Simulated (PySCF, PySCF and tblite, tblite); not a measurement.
# C₂H₈GeN₂: a scan of pyramidal angle, part 3 of 4

PySCF and tblite. Atoms count from 0.

## 13. Shieldings, coordinate held at 29.2: PBE/pcSseg-1

What the job is given:

```
{"job": {"kind": "nmr", "xc": "PBE", "basis": "pcSseg-1", "every": 1, "pop": false}, "charge": 0, "multiplicity": 1}
C      2.159185     0.028277     0.027084
C      1.161540    -0.158937     0.872532
Ge    -0.727741     0.141286     0.410549
N     -0.774600     1.238409    -1.038771
N     -1.672736    -1.303714    -0.168108
H      1.976949     0.389623    -0.972638
H      3.191170    -0.157750     0.287761
H      1.373839    -0.519714     1.871402
H     -1.496778     0.606373     1.639560
H     -1.690028     1.356244    -1.449352
H     -0.354348     2.149882    -0.928513
H     -1.359979    -1.675152    -1.054792
H     -1.755204    -2.073551     0.480328
```

Standard output:

```text
coarse grid: 47792 points
cycle   1  E = -2266.5293859916  dE = -2.632e-01  |g| = 1.339e+00  |ddm| = 3.385e+00
cycle   2  E = -2266.0625242638  dE =  4.669e-01  |g| = 2.014e+00  |ddm| = 2.307e+00
cycle   3  E = -2266.7125052363  dE = -6.500e-01  |g| = 3.341e-01  |ddm| = 1.876e+00
cycle   4  E = -2266.7359197828  dE = -2.341e-02  |g| = 1.200e-01  |ddm| = 3.663e-01
cycle   5  E = -2266.7381192411  dE = -2.199e-03  |g| = 5.193e-02  |ddm| = 1.333e-01
cycle   6  E = -2266.7387500503  dE = -6.308e-04  |g| = 1.896e-02  |ddm| = 5.054e-02
cycle   7  E = -2266.7388491583  dE = -9.911e-05  |g| = 2.773e-03  |ddm| = 1.940e-02
cycle   8  E = -2266.7388510625  dE = -1.904e-06  |g| = 1.174e-03  |ddm| = 3.526e-03
final grid: 100416 points
cycle   9  E = -2266.7388938981  dE =  7.205e-07  |g| = 2.185e-03  |ddm| = 3.267e-03
cycle  10  E = -2266.7388902791  dE =  3.619e-06  |g| = 4.556e-03  |ddm| = 5.629e-03
cycle  11  E = -2266.7388949452  dE = -4.666e-06  |g| = 3.729e-04  |ddm| = 3.876e-03
cycle  12  E = -2266.7388949753  dE = -3.006e-08  |g| = 7.712e-05  |ddm| = 3.481e-04
cycle  13  E = -2266.7388949768  dE = -1.515e-09  |g| = 1.927e-05  |ddm| = 7.053e-05
cycle  14  E = -2266.7388949769  dE = -9.459e-11  |g| = 2.367e-06  |ddm| = 2.071e-05
converged SCF energy = -2266.7388949769

GIAO shielding tensors (ppm)
atom      isotropic    diamagn.    paramagn.     s11        s22        s33       span
  0 C       46.881     254.761    -207.879    -71.216     45.860    166.000    237.216
  1 C       34.318     260.341    -226.023    -77.977     26.457    154.475    232.451
  2 Ge    1268.663    2755.681   -1487.018   1219.833   1245.711   1340.445    120.613
  3 N      258.833     317.081     -58.248    209.582    265.047    301.871     92.289
  4 N      245.516     318.911     -73.395    208.302    260.056    268.191     59.888
  5 H       25.300      32.919      -7.619     21.672     23.648     30.581      8.910
  6 H       25.250      29.046      -3.796     22.454     24.792     28.503      6.049
  7 H       25.121      31.948      -6.827     22.720     24.870     27.774      5.053
  8 H       25.881      28.807      -2.926     19.800     19.976     37.867     18.067
  9 H       31.668      30.760       0.908     23.419     28.034     43.552     20.133
 10 H       32.007      31.827       0.180     23.955     27.378     44.689     20.734
 11 H       31.737      32.657      -0.920     24.252     28.237     42.722     18.470
 12 H       31.640      31.455       0.185     23.945     27.029     43.944     19.999
```

Run time: 18 s. Hardware: 1 thread of INTEL XEON PLATINUM 8581C at 2.30GHz, shared host; peak memory 0.69 GiB.

Key values: HOMO -5.53 eV, LUMO -1.17 eV; dipole 0.42 D.

## 14. Couplings, coordinate held at -36.9: B3LYP/pcseg-1+pcJ-1

What the job is given:

```
{"job": {"kind": "j", "xc": "B3LYP", "basis": {"default": "pcseg-1", "H": "pcJ-1", "N": "pcJ-1"}, "nuclei": ["H", "N"], "every": 2, "pop": false}, "charge": 0, "multiplicity": 1}
C      2.131229     0.049352    -0.010362
C      1.150288    -0.133484     0.855314
Ge    -0.766396     0.172157     0.469308
N     -1.040807     1.537857    -0.725030
N     -1.662831    -1.270763    -0.213089
H      1.945999     0.414628    -1.010514
H      3.166915    -0.145157     0.227842
H      1.385172    -0.500215     1.845856
H     -1.503414     0.500931     1.742147
H     -1.525501     1.177469    -1.539402
H     -0.164150     1.903782    -1.078188
H     -1.267109    -1.678608    -1.050122
H     -1.837486    -2.021531     0.439565
```

Standard output:

```text
coarse grid: 47792 points
cycle   1  E = -2267.2345431953  dE = -2.913e-01  |g| = 6.885e-01  |ddm| = 3.160e+00
cycle   2  E = -2267.1197816679  dE =  1.148e-01  |g| = 9.990e-01  |ddm| = 1.424e+00
cycle   3  E = -2267.3380815692  dE = -2.183e-01  |g| = 9.446e-02  |ddm| = 9.036e-01
cycle   4  E = -2267.3399088094  dE = -1.827e-03  |g| = 4.068e-02  |ddm| = 1.272e-01
cycle   5  E = -2267.3403250987  dE = -4.163e-04  |g| = 1.126e-02  |ddm| = 4.422e-02
cycle   6  E = -2267.3403524203  dE = -2.732e-05  |g| = 4.599e-03  |ddm| = 1.267e-02
cycle   7  E = -2267.3403581930  dE = -5.773e-06  |g| = 4.465e-04  |ddm| = 4.445e-03
final grid: 100416 points
cycle   8  E = -2267.3403536888  dE = -4.679e-08  |g| = 5.801e-04  |ddm| = 2.540e-03
cycle   9  E = -2267.3403535390  dE =  1.498e-07  |g| = 9.497e-04  |ddm| = 1.408e-03
cycle  10  E = -2267.3403537802  dE = -2.412e-07  |g| = 1.179e-04  |ddm| = 8.632e-04
cycle  11  E = -2267.3403537838  dE = -3.648e-09  |g| = 2.451e-05  |ddm| = 1.323e-04
cycle  12  E = -2267.3403537840  dE = -1.451e-10  |g| = 5.285e-06  |ddm| = 2.555e-05
converged SCF energy = -2267.3403537840

Indirect spin-spin couplings (Hz)
  i      j    bonds     total        FC       PSO       DSO        SD
  3 N    4 N    2      0.291     0.403    -0.109    -0.014     0.012
  3 N    7 H    3     -0.926    -1.161    -0.035     0.263     0.008
  3 N    8 H    2    -14.132   -14.442     0.031     0.261     0.018
  3 N    9 H    1    -64.136   -60.054    -3.221    -0.455    -0.406
  3 N   10 H    1    -63.490   -59.266    -3.340    -0.450    -0.434
  3 N   11 H    3      0.424     0.367    -0.038     0.090     0.005
  3 N   12 H    3     -1.242    -1.455    -0.118     0.333    -0.002
  4 N    5 H    4      0.200     0.100     0.008     0.072     0.020
  4 N    7 H    3      0.004    -0.137     0.004     0.153    -0.016
  4 N    8 H    2    -12.987   -13.271     0.047     0.213     0.025
  4 N    9 H    3     -1.275    -1.264     0.058    -0.109     0.040
  4 N   10 H    3     -1.034    -1.191    -0.099     0.253     0.003
  4 N   11 H    1    -69.218   -65.092    -3.230    -0.450    -0.445
  4 N   12 H    1    -71.394   -67.333    -3.165    -0.445    -0.452
  5 H    6 H    2      1.287     1.744     2.708    -3.165         -
  5 H    7 H    3     20.512    21.898     1.612    -2.997         -
  5 H    8 H    4     -1.498     0.852     0.562    -2.912         -
  5 H    9 H    5      0.221    -0.001     0.026     0.197         -
  5 H   10 H    5      0.937    -0.128    -1.866     2.930         -
  5 H   12 H    5     -0.588     0.031     0.680    -1.298         -
  6 H    7 H    3     14.941    15.192     0.161    -0.412         -
  6 H    8 H    4      2.513     3.759     0.666    -1.912         -
  6 H    9 H    5     -0.470     0.042     0.811    -1.323         -
  6 H   10 H    5     -0.196    -0.005     0.203    -0.394         -
  6 H   11 H    5     -0.351    -0.014     0.321    -0.658         -
  6 H   12 H    5     -0.503    -0.013     0.577    -1.066         -
  7 H    8 H    3     -1.335    -1.253     0.031    -0.114         -
  7 H    9 H    4     -1.354     0.142     1.093    -2.589         -
  7 H   10 H    4     -1.100    -0.234     0.618    -1.484         -
  7 H   11 H    4     -0.641     0.009     0.619    -1.270         -
  7 H   12 H    4     -0.355    -0.087     0.079    -0.348         -
  8 H    9 H    3      0.267     2.563     1.206    -3.501         -
  8 H   10 H    3      0.943     3.367     1.324    -3.748         -
  8 H   11 H    3      9.281    11.943     1.838    -4.499         -
  8 H   12 H    3     -0.267    -0.107     0.137    -0.297         -
  9 H   10 H    2    -10.425   -12.709     5.225    -2.941         -
  9 H   11 H    4      0.438    -0.023    -0.689     1.150         -
  9 H   12 H    4     -0.679    -0.180     1.484    -1.983         -
 10 H   11 H    4     -0.575    -0.103     0.623    -1.095         -
 10 H   12 H    4     -1.040     0.361     1.646    -3.047         -
 11 H   12 H    2     -8.306   -10.518     5.749    -3.536         -
```

Wall time 25 s (1 thread of INTEL XEON PLATINUM 8581C at 2.30GHz, shared host); peak memory 0.87 GiB.

In short: HOMO -6.74 eV, LUMO -0.55 eV; dipole 2.62 D.

## 15. Couplings, coordinate held at 0.2: B3LYP/pcseg-1+pcJ-1

What the job is given:

```
{"job": {"kind": "j", "xc": "B3LYP", "basis": {"default": "pcseg-1", "H": "pcJ-1", "N": "pcJ-1"}, "nuclei": ["H", "N"], "every": 2, "pop": false}, "charge": 0, "multiplicity": 1}
C      2.151196     0.040423     0.008390
C      1.163532    -0.145755     0.865618
Ge    -0.741411     0.134686     0.441708
N     -0.888668     1.336319    -0.873321
N     -1.675419    -1.299259    -0.187151
H      1.961571     0.389392    -0.995281
H      3.187307    -0.135330     0.259709
H      1.391863    -0.496936     1.864116
H     -1.490954     0.527112     1.703085
H     -1.637265     1.314804    -1.540740
H     -0.253951     2.096946    -1.027596
H     -1.315221    -1.704109    -1.040844
H     -1.832114    -2.049888     0.470114
```

Standard output:

```text
coarse grid: 47792 points
cycle   1  E = -2267.2338941990  dE = -2.470e-01  |g| = 6.974e-01  |ddm| = 3.181e+00
cycle   2  E = -2267.1179751492  dE =  1.159e-01  |g| = 1.009e+00  |ddm| = 1.394e+00
cycle   3  E = -2267.3387659885  dE = -2.208e-01  |g| = 8.592e-02  |ddm| = 8.936e-01
cycle   4  E = -2267.3402494164  dE = -1.483e-03  |g| = 3.975e-02  |ddm| = 1.211e-01
cycle   5  E = -2267.3406496622  dE = -4.002e-04  |g| = 1.016e-02  |ddm| = 4.307e-02
cycle   6  E = -2267.3406713906  dE = -2.173e-05  |g| = 4.399e-03  |ddm| = 1.195e-02
cycle   7  E = -2267.3406766231  dE = -5.232e-06  |g| = 5.078e-04  |ddm| = 4.304e-03
final grid: 100416 points
cycle   8  E = -2267.3406770564  dE =  3.394e-08  |g| = 8.002e-04  |ddm| = 1.778e-03
cycle   9  E = -2267.3406767115  dE =  3.449e-07  |g| = 1.418e-03  |ddm| = 1.860e-03
cycle  10  E = -2267.3406772199  dE = -5.084e-07  |g| = 1.058e-04  |ddm| = 1.172e-03
cycle  11  E = -2267.3406772228  dE = -2.965e-09  |g| = 2.435e-05  |ddm| = 1.241e-04
cycle  12  E = -2267.3406772230  dE = -1.291e-10  |g| = 5.776e-06  |ddm| = 2.502e-05
converged SCF energy = -2267.3406772230

Indirect spin-spin couplings (Hz)
  i      j    bonds     total        FC       PSO       DSO        SD
  3 N    4 N    2      3.944     4.063    -0.095    -0.012    -0.012
  3 N    6 H    4      0.187     0.122    -0.051     0.110     0.006
  3 N    7 H    3     -2.829    -3.065    -0.041     0.268     0.008
  3 N    8 H    2     -6.683    -7.065     0.012     0.345     0.025
  3 N    9 H    1    -89.273   -85.313    -2.990    -0.500    -0.470
  3 N   10 H    1    -88.308   -84.225    -3.091    -0.495    -0.498
  3 N   11 H    3      0.394     0.372    -0.013     0.032     0.002
  3 N   12 H    3     -4.849    -5.059    -0.132     0.340     0.002
  4 N    5 H    4      0.211     0.102     0.006     0.084     0.019
  4 N    6 H    4      0.156     0.109    -0.041     0.137    -0.050
  4 N    7 H    3     -0.010    -0.149     0.000     0.158    -0.019
  4 N    8 H    2    -15.138   -15.412     0.052     0.201     0.021
  4 N    9 H    3     -0.074    -0.078     0.028    -0.041     0.018
  4 N   10 H    3     -4.354    -4.514    -0.146     0.312    -0.005
  4 N   11 H    1    -69.563   -65.497    -3.174    -0.458    -0.434
  4 N   12 H    1    -71.776   -67.666    -3.206    -0.449    -0.455
  5 H    6 H    2      2.010     2.492     2.716    -3.197         -
  5 H    7 H    3     20.171    21.556     1.611    -2.996         -
  5 H    8 H    4     -1.412     0.904     0.563    -2.879         -
  5 H    9 H    5      0.182     0.036     0.689    -0.543         -
  5 H   10 H    5      0.794    -0.018    -1.169     1.981         -
  5 H   12 H    5     -0.623     0.026     0.670    -1.319         -
  6 H    7 H    3     14.870    15.123     0.159    -0.411         -
  6 H    8 H    4      2.516     3.740     0.669    -1.893         -
  6 H    9 H    5     -0.443     0.070     1.031    -1.544         -
  6 H   10 H    5     -0.243    -0.015     0.353    -0.580         -
  6 H   11 H    5     -0.417    -0.047     0.348    -0.718         -
  6 H   12 H    5     -0.527    -0.024     0.569    -1.071         -
  7 H    8 H    3     -1.625    -1.543     0.039    -0.120         -
  7 H   10 H    4     -1.068    -0.228     0.720    -1.560         -
  7 H   11 H    4     -0.683     0.026     0.652    -1.360         -
  7 H   12 H    4     -0.332    -0.061     0.070    -0.341         -
  8 H    9 H    3     -2.533    -0.852     1.019    -2.700         -
  8 H   10 H    3     -2.391    -0.673     1.079    -2.797         -
  8 H   11 H    3      8.826    11.459     1.851    -4.484         -
  8 H   12 H    3     -0.735    -0.534     0.198    -0.399         -
  9 H   10 H    2     -2.677    -4.876     6.571    -4.373         -
  9 H   11 H    4      0.347     0.061    -0.187     0.473         -
  9 H   12 H    4     -0.813    -0.250     1.526    -2.090         -
 10 H   11 H    4     -0.878    -0.309     1.289    -1.858         -
 10 H   12 H    4      1.434     2.784     1.828    -3.179         -
 11 H   12 H    2     -7.993   -10.210     5.778    -3.560         -
```

Run time: 25 s. Hardware: 1 thread of INTEL XEON PLATINUM 8581C at 2.30GHz, shared host; peak memory 0.87 GiB.

Key values: HOMO -6.51 eV, LUMO -0.40 eV; dipole 1.29 D.

## 16. Couplings, coordinate held at 37: B3LYP/pcseg-1+pcJ-1

What the job is given:

```
{"job": {"kind": "j", "xc": "B3LYP", "basis": {"default": "pcseg-1", "H": "pcJ-1", "N": "pcJ-1"}, "nuclei": ["H", "N"], "every": 2, "pop": false}, "charge": 0, "multiplicity": 1}
C      2.162437     0.027022     0.024645
C      1.166196    -0.163287     0.871503
Ge    -0.718472     0.139958     0.392354
N     -0.742972     1.218590    -1.095430
N     -1.674276    -1.307843    -0.165522
H      1.975618     0.384365    -0.975944
H      3.195722    -0.153268     0.283991
H      1.376673    -0.520564     1.871845
H     -1.496862     0.650426     1.597399
H     -1.702179     1.359625    -1.393091
H     -0.392964     2.145643    -0.881587
H     -1.367419    -1.683207    -1.052828
H     -1.753745    -2.075796     0.485526
```

Standard output:

```text
coarse grid: 47792 points
cycle   1  E = -2267.2378819587  dE = -2.868e-01  |g| = 6.890e-01  |ddm| = 3.153e+00
cycle   2  E = -2267.1132961472  dE =  1.246e-01  |g| = 1.017e+00  |ddm| = 1.392e+00
cycle   3  E = -2267.3415234753  dE = -2.282e-01  |g| = 9.137e-02  |ddm| = 8.948e-01
cycle   4  E = -2267.3431847487  dE = -1.661e-03  |g| = 4.283e-02  |ddm| = 1.248e-01
cycle   5  E = -2267.3436389943  dE = -4.542e-04  |g| = 1.162e-02  |ddm| = 4.557e-02
cycle   6  E = -2267.3436683516  dE = -2.936e-05  |g| = 4.744e-03  |ddm| = 1.315e-02
cycle   7  E = -2267.3436745735  dE = -6.222e-06  |g| = 3.817e-04  |ddm| = 4.614e-03
final grid: 100416 points
cycle   8  E = -2267.3437192937  dE = -3.352e-08  |g| = 4.851e-04  |ddm| = 1.570e-03
cycle   9  E = -2267.3437191806  dE =  1.131e-07  |g| = 8.109e-04  |ddm| = 1.170e-03
cycle  10  E = -2267.3437193573  dE = -1.767e-07  |g| = 9.735e-05  |ddm| = 7.264e-04
cycle  11  E = -2267.3437193598  dE = -2.484e-09  |g| = 1.687e-05  |ddm| = 1.075e-04
cycle  12  E = -2267.3437193598  dE = -7.185e-11  |g| = 4.289e-06  |ddm| = 1.919e-05
converged SCF energy = -2267.3437193598

Indirect spin-spin couplings (Hz)
  i      j    bonds     total        FC       PSO       DSO        SD
  3 N    4 N    2      3.721     3.844    -0.106    -0.010    -0.007
  3 N    7 H    3     -2.281    -2.490    -0.048     0.260    -0.003
  3 N    8 H    2      2.262     1.853     0.002     0.373     0.035
  3 N    9 H    1    -64.124   -60.078    -3.203    -0.452    -0.391
  3 N   10 H    1    -64.266   -60.080    -3.321    -0.448    -0.416
  3 N   11 H    3     -0.048    -0.055     0.019    -0.029     0.017
  3 N   12 H    3     -4.285    -4.469    -0.134     0.327    -0.009
  4 N    5 H    4      0.232     0.111     0.002     0.097     0.021
  4 N    6 H    4      0.168     0.118    -0.040     0.140    -0.049
  4 N    7 H    3     -0.003    -0.129    -0.006     0.149    -0.017
  4 N    8 H    2    -14.612   -14.891     0.057     0.202     0.019
  4 N    9 H    3     -0.083    -0.072     0.015    -0.030     0.003
  4 N   10 H    3     -4.589    -4.802    -0.117     0.334    -0.005
  4 N   11 H    1    -69.500   -65.487    -3.127    -0.461    -0.425
  4 N   12 H    1    -71.917   -67.797    -3.215    -0.449    -0.456
  5 H    6 H    2      2.236     2.731     2.716    -3.210         -
  5 H    7 H    3     20.057    21.437     1.612    -2.992         -
  5 H    8 H    4     -1.391     0.916     0.540    -2.846         -
  5 H   10 H    5      0.705     0.023    -0.577     1.259         -
  5 H   12 H    5     -0.635     0.024     0.631    -1.290         -
  6 H    7 H    3     14.805    15.065     0.171    -0.432         -
  6 H    8 H    4      2.419     3.664     0.671    -1.916         -
  6 H    9 H    5     -0.662    -0.084     1.137    -1.715         -
  6 H   10 H    5     -0.281    -0.008     0.491    -0.764         -
  6 H   11 H    5     -0.500    -0.099     0.379    -0.779         -
  6 H   12 H    5     -0.508    -0.021     0.531    -1.018         -
  7 H    8 H    3     -1.737    -1.514     0.084    -0.307         -
  7 H    9 H    4     -0.488     1.041     1.194    -2.724         -
  7 H   10 H    4     -1.222    -0.298     0.672    -1.596         -
  7 H   11 H    4     -0.691     0.048     0.700    -1.439         -
  7 H   12 H    4     -0.275    -0.093    -0.011    -0.171         -
  8 H    9 H    3     -2.369    -1.234     0.297    -1.432         -
  8 H   10 H    3     -1.821    -0.718     0.312    -1.415         -
  8 H   11 H    3      8.321    10.996     1.813    -4.488         -
  8 H   12 H    3     -1.222    -0.777     0.374    -0.819         -
  9 H   10 H    2    -10.482   -12.733     5.258    -3.007         -
  9 H   11 H    4      0.272     0.034     0.007     0.231         -
  9 H   12 H    4     -0.941    -0.270     1.511    -2.181         -
 10 H   11 H    4     -0.952    -0.230     1.565    -2.288         -
 10 H   12 H    4      1.237     2.742     1.750    -3.254         -
 11 H   12 H    2     -8.174   -10.379     5.754    -3.549         -
```

Wall time 25 s (1 thread of INTEL XEON PLATINUM 8581C at 2.30GHz, shared host); peak memory 0.87 GiB.

Key values: HOMO -6.69 eV, LUMO -0.39 eV; dipole 0.63 D.

(Continued in part 4 of 4.)

Hardware for the timed runs behind this: one thread of Intel Xeon Platinum 8581C. The machines were shared with other jobs.
